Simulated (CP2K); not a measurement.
# InH3S (SMILES [SH][InH2]) at PM3

What is the energy change on altering one bond length of InH3S at PM3? 

The results are computed with CP2K 2026.2.

2 further runs of the same task are left out: 2 set aside as unsound or not needed.

## Step 1: The structure to begin with

The species is InH3S (5 atoms), meant as a singlet with charge 0. As SMILES, `[SH][InH2]`. Geometry: a GFN2-xTB relaxation, a rough one for these elements and not checked as a minimum.

Bond lengths: S1–In2 2.400 Å, S1–H3 1.332 Å, In2–H4 1.723 Å, In2–H5 1.720 Å. Angles: S1–In2–H4 119.0°, S1–In2–H5 123.4°, In2–S1–H3 90.5°, H4–In2–H5 117.6°.

## Step 2: The energy at PM3

qs.inp reads:

```
&GLOBAL
    PROJECT qs
    RUN_TYPE ENERGY
    PRINT_LEVEL MEDIUM
&END GLOBAL

&FORCE_EVAL
    METHOD QUICKSTEP
    &DFT
        CHARGE 0
        MULTIPLICITY 1
        &QS
            METHOD PM3
            EPS_DEFAULT 1.0E-10
            &SE
                &COULOMB
                    CUTOFF [angstrom] 50
                    RC_RANGE [angstrom] 0
                &END COULOMB
                &EXCHANGE
                    CUTOFF [angstrom] 50
                    RC_RANGE [angstrom] 0
                &END EXCHANGE
            &END SE
        &END QS
        # cluster boundary conditions
        &POISSON
            PERIODIC NONE
            POISSON_SOLVER ANALYTIC
        &END POISSON
        # SCF settings
        &SCF
            SCF_GUESS ATOMIC
            EPS_SCF 1.0E-06
            MAX_SCF 150
            ADDED_MOS 4
            &DIAGONALIZATION
                ALGORITHM STANDARD
            &END DIAGONALIZATION
            &MIXING
                METHOD DIRECT_P_MIXING
                ALPHA 0.4
            &END MIXING
        &END SCF
        # extra output
        &PRINT
            &MOMENTS
                PERIODIC F
                REFERENCE COM
                MAX_MOMENT 1
            &END MOMENTS
            &MO ON
                ENERGIES T
                OCCUPATION_NUMBERS T
                NDIGITS 6
                &EACH
                    QS_SCF 0
                &END EACH
                ADD_LAST NUMERIC
            &END MO
            &HIRSHFELD OFF
            &END HIRSHFELD
        &END PRINT
    &END DFT
    # structure
    &SUBSYS
        &CELL
            ABC [angstrom] 10.9 12.1 9.9
            PERIODIC NONE
        &END CELL
        &COORD
            S      1.196450    -0.967990     0.963710
            In    -0.135200     0.586020    -0.290750
            H      0.245790    -1.893590     0.850200
            H     -1.659960     0.072510    -0.907240
            H      0.352930     2.203050    -0.615920
        &END COORD
        &TOPOLOGY
            &CENTER_COORDINATES
            &END CENTER_COORDINATES
        &END TOPOLOGY
    &END SUBSYS
&END FORCE_EVAL
```

Started as:

```bash
$ OMP_NUM_THREADS=1 cp2k.psmp -i qs.inp > qs.out 2>&1
```

The program printed:

```text
CP2K| version string:                                       CP2K version 2026.2
 CP2K| Input file name                                                    qs.inp

 GLOBAL| Basis set file name                                           BASIS_SET
 GLOBAL| Potential file name                                           POTENTIAL
 GLOBAL| Coordinate file name                                      __STD_INPUT__
 GLOBAL| Method name                                                        CP2K
 GLOBAL| Project name                                                         qs
 GLOBAL| Run type                                                         ENERGY
 GLOBAL| FFT library                                                       FFTW3
 GLOBAL| Diagonalization library                                       ScaLAPACK
 GLOBAL| Global print level                                               MEDIUM
 GLOBAL| Total number of message passing processes                             1
 GLOBAL| Number of threads for this process                                    1
 GLOBAL| CPU model name                          AMD EPYC 9R45 96-Core Processor

 CELL| Volume [angstrom^3]:                                          1305.711000
 CELL| Vector a [angstrom]:      10.900     0.000     0.000   |a| =    10.900000
 CELL| Vector b [angstrom]:       0.000    12.100     0.000   |b| =    12.100000
 CELL| Vector c [angstrom]:       0.000     0.000     9.900   |c| =     9.900000
 CELL| Angle (b,c), alpha [degree]:                                    90.000000
 CELL| Angle (a,c), beta  [degree]:                                    90.000000
 CELL| Angle (a,b), gamma [degree]:                                    90.000000
 CELL| Numerically orthorhombic:                                             YES
 CELL| Periodicity                                                          NONE

 GENERATE|  Preliminary Number of Bonds generated:                             0
 GENERATE|  Achieved consistency in connectivity generation.

                                   2008 - 2015

 SEMIEMPIRICAL|                             Coulomb Integral cutoff/taper values
 SEMIEMPIRICAL| Cutoff [a.u.]                                             94.486
 SEMIEMPIRICAL| Taper  [a.u.]                                             94.486
 SEMIEMPIRICAL| Range  [a.u.]                                              0.000

 SEMIEMPIRICAL|                            Exchange Integral cutoff/taper values
 SEMIEMPIRICAL| Cutoff [a.u.]                                             94.486
 SEMIEMPIRICAL| Taper  [a.u.]                                             94.486
 SEMIEMPIRICAL| Range  [a.u.]                                              0.000

 ATOMIC KIND INFORMATION

  1. Atomic kind: S                                     Number of atoms:       1

     Orbital Basis Set                                             Sulfur_STO-6G

       Number of orbital shell sets:                                           2
       Number of orbital shells:                                               2
       Number of primitive Cartesian functions:                               12
       Number of Cartesian basis functions:                                    4
       Number of spherical basis functions:                                    4
       Norm type:                                                              2

     AE Potential information for                                         Sulfur
       Gaussian exponent of the core charge distribution:               1.922338
       Electronic configuration (s p d ...):                       2   4   0   0

  2. Atomic kind: In                                    Number of atoms:       1

     Orbital Basis Set                                             Indium_STO-6G

       Number of orbital shell sets:                                           2
       Number of orbital shells:                                               2
       Number of primitive Cartesian functions:                               12
       Number of Cartesian basis functions:                                    4
       Number of spherical basis functions:                                    4
       Norm type:                                                              2

     AE Potential information for                                         Indium
       Gaussian exponent of the core charge distribution:               0.964506
       Electronic configuration (s p d ...):                       2   1   0   0

  3. Atomic kind: H                                     Number of atoms:       3

     Orbital Basis Set                                           Hydrogen_STO-6G

       Number of orbital shell sets:                                           1
       Number of orbital shells:                                               1
       Number of primitive Cartesian functions:                                6
       Number of Cartesian basis functions:                                    1
       Number of spherical basis functions:                                    1
       Norm type:                                                              2

     AE Potential information for                                       Hydrogen
       Gaussian exponent of the core charge distribution:              12.500000
       Electronic configuration (s p d ...):                       1   0   0   0

 MOLECULE KIND INFORMATION

 All atoms are their own molecule, skipping detailed information

 TOTAL NUMBERS AND MAXIMUM NUMBERS

  Total number of            - Atomic kinds:                                   3
                             - Atoms:                                          5
                             - Shell sets:                                     7
                             - Shells:                                         7
                             - Primitive Cartesian functions:                 42
                             - Cartesian basis functions:                     11
                             - Spherical basis functions:                     11

  Maximum angular momentum of the orbital basis functions:                     1

 MODULE QUICKSTEP: ATOMIC COORDINATES IN ANGSTROM

   Atom Kind Element         X             Y             Z       Z(eff)     Mass
      1    1 S    16      6.878205      4.927280      5.885475   6.0000  32.0650
      2    2 In   49      5.546555      6.481290      4.631015   3.0000 114.8180
      3    3 H     1      5.927545      4.001680      5.771965   1.0000   1.0079
      4    3 H     1      4.021795      5.967780      4.014525   1.0000   1.0079
      5    3 H     1      6.034685      8.098320      4.305845   1.0000   1.0079

 SCF PARAMETERS         Density guess:                                    ATOMIC
                        --------------------------------------------------------
                        max_scf:                                             150
                        max_scf_history:                                       0
                        max_diis:                                              4
                        --------------------------------------------------------
                        eps_scf:                                        1.00E-06
                        eps_scf_history:                                0.00E+00
                        eps_diis:                                       1.00E-01
                        eps_eigval:                                     1.00E-05
                        --------------------------------------------------------
                        level_shift [a.u.]:                             0.000000
                        added MOs                                         4    0
                        --------------------------------------------------------
                        Mixing method:                           DIRECT_P_MIXING
                        --------------------------------------------------------
                        No outer SCF

 PW_GRID| Information for grid number                                          1
 PW_GRID| Cutoff [a.u.]                                                      1.0
 PW_GRID| spherical cutoff:                                                   NO
 PW_GRID|   Bounds   1             -4       4                Points:           9
 PW_GRID|   Bounds   2             -6       5                Points:          12
 PW_GRID|   Bounds   3             -4       4                Points:           9
 PW_GRID| Volume element (a.u.^3)   9.065         Volume (a.u.^3)      8811.3747
 PW_GRID| Grid span                                                    FULLSPACE

 POISSON| Solver                                                        ANALYTIC
 POISSON| Periodicity                                                       NONE

 Extrapolation method: initial_guess

 Number of electrons:                                                         12
 Number of occupied orbitals:                                                  6
 Number of molecular orbitals:                                                10

 Number of orbital functions:                                                 11
 Number of independent orbital functions:                                     11

 SCF WAVEFUNCTION OPTIMIZATION

  Step     Update method      Time    Convergence         Total energy    Change
  ------------------------------------------------------------------------------
     1 P_Mix/Diag. 0.40E+00    0.0     0.73429807        -8.5900765120 -8.59E+00
     2 P_Mix/Diag. 0.40E+00    0.0     0.44997163        -9.1939504164 -6.04E-01
     3 P_Mix/Diag. 0.40E+00    0.0     0.27295327        -9.6601933278 -4.66E-01
     4 P_Mix/Diag. 0.40E+00    0.0     0.16532826        -9.9784199754 -3.18E-01
     5 P_Mix/Diag. 0.40E+00    0.0     0.10021637       -10.1836201025 -2.05E-01
     6 P_Mix/Diag. 0.40E+00    0.0     0.06087290       -10.3120688360 -1.28E-01
     7 DIIS/Diag.  0.41E-02    0.0     0.07108065       -10.3911564702 -7.91E-02
     8 DIIS/Diag.  0.40E-03    0.0     0.00175869       -10.5131272278 -1.22E-01
     9 DIIS/Diag.  0.20E-03    0.0     0.00239018       -10.5131272299 -2.05E-09
    10 DIIS/Diag.  0.42E-03    0.0     0.00152561       -10.5131267117  5.18E-07
    11 DIIS/Diag.  0.55E-04    0.0     0.00016268       -10.5131277755 -1.06E-06
    12 DIIS/Diag.  0.88E-05    0.0     0.00002835       -10.5131277876 -1.21E-08
    13 DIIS/Diag.  0.41E-05    0.0     0.00002279       -10.5131277887 -1.09E-09
    14 DIIS/Diag.  0.98E-06    0.0     0.00000276       -10.5131277890 -2.73E-10
    15 DIIS/Diag.  0.29E-06    0.0     0.00000043       -10.5131277890 -7.32E-12

  *** SCF run converged in    15 steps ***

  Core-core repulsion energy [eV]:                            246.07279491272180
  Core Hamiltonian energy [eV]:                              -408.47982013147850
  Two-electron integral energy [eV]:                         -247.33946116084041
  Electronic energy [eV]:                                    -532.14955071189877

  Total energy [eV]:                                         -286.07675579917691

  Atomic reference energy [eV]:                               286.82131278019335
  Heat of formation [kcal/mol]:                                17.16989323467253

 MO| EIGENVALUES AND OCCUPATION NUMBERS
 MO|
 MO|  Index      Eigenvalue [a.u.]        Eigenvalue [eV]             Occupation
 MO|      1              -0.986900             -26.854921               2.000000
 MO|      2              -0.589555             -16.042614               2.000000
 MO|      3              -0.541945             -14.747079               2.000000
 MO|      4              -0.452693             -12.318407               2.000000
 MO|      5              -0.423008             -11.510620               2.000000
 MO|      6              -0.401533             -10.926268               2.000000
 MO|      7              -0.115807              -3.151269               0.000000
 MO|      8              -0.094819              -2.580152               0.000000
 MO|      9               0.006465               0.175909               0.000000
 MO|     10               0.032822               0.893138               0.000000
 MO| Sum:                                                              12.000000
 MO| E(Fermi):           -0.401533 a.u.        -10.926268 eV
 MO| Band gap:            0.285726 a.u.          7.774999 eV

 POPULATION ANALYSIS

  # Atom   Element   Kind        Atomic population                    Net charge
       1      S         1                 5.875890                      0.124110
       2      In        2                 3.260966                     -0.260966
       3      H         3                 0.951017                      0.048983
       4      H         3                 0.967421                      0.032579
       5      H         3                 0.944706                      0.055294
 # Total charge                          12.000000                      0.000000

 SE_DIPOLE| Dipole type                                             non-periodic
 SE_DIPOLE| Moment [a.u.]           0.14645705       0.66642995      -0.18163522
 SE_DIPOLE| Moment [Debye]          0.37225666       1.69389581      -0.46167065
 SE_DIPOLE| Derivative [a.u.]       0.00000000       0.00000000       0.00000000

 ENERGY| Total FORCE_EVAL ( QS ) energy [hartree]            -10.513127788987832

 MEMORY| Estimated peak process memory [MiB]                                 187

 -------------------------------------------------------------------------------
 ----                             MULTIGRID INFO                            ----
 -------------------------------------------------------------------------------
 total grid count     :           930              cutoff [a.u.]            1.00

 -------------------------------------------------------------------------------
 -                                                                             -
 -                                T I M I N G                                  -
 -                                                                             -
 -------------------------------------------------------------------------------
 SUBROUTINE                       CALLS  ASD         SELF TIME        TOTAL TIME
                                MAXIMUM       AVERAGE  MAXIMUM  AVERAGE  MAXIMUM
 CP2K                                 1  1.0    0.004    0.004    0.027    0.027
 qs_energies                          1  2.0    0.000    0.000    0.018    0.018
 scf_env_do_scf                       1  3.0    0.000    0.000    0.017    0.017
 scf_env_do_scf_inner_loop           15  4.0    0.001    0.001    0.017    0.017
 qs_scf_new_mos                      15  5.0    0.000    0.000    0.013    0.013
 calculate_dm_sparse                 15  6.0    0.000    0.000    0.008    0.008
 cp_dbcsr_plus_fm_fm_t               15  7.0    0.000    0.000    0.008    0.008
 dbcsr_multiply_generic              15  8.0    0.000    0.000    0.006    0.006
 make_m2s                            30  9.0    0.000    0.000    0.003    0.003
 qs_init_subsys                       1  2.0    0.001    0.001    0.003    0.003
 qs_ks_update_qs_env                 15  5.0    0.000    0.000    0.003    0.003
 rebuild_ks_matrix                   15  6.0    0.000    0.000    0.003    0.003
 build_se_fock_matrix                15  7.0    0.000    0.000    0.003    0.003
 build_fock_matrix_coulomb           15  8.0    0.000    0.000    0.002    0.002
 dbcsr_complete_redistribute         45  8.3    0.001    0.001    0.002    0.002
 -------------------------------------------------------------------------------

 -------------------------------------------------------------------------------
```

Run time: 0.86 s. Hardware: 1 thread of AMD EPYC 9R45 (Zen 5), shared host; peak memory 0.19 GiB.

(Part 1 of 2 ends here.)
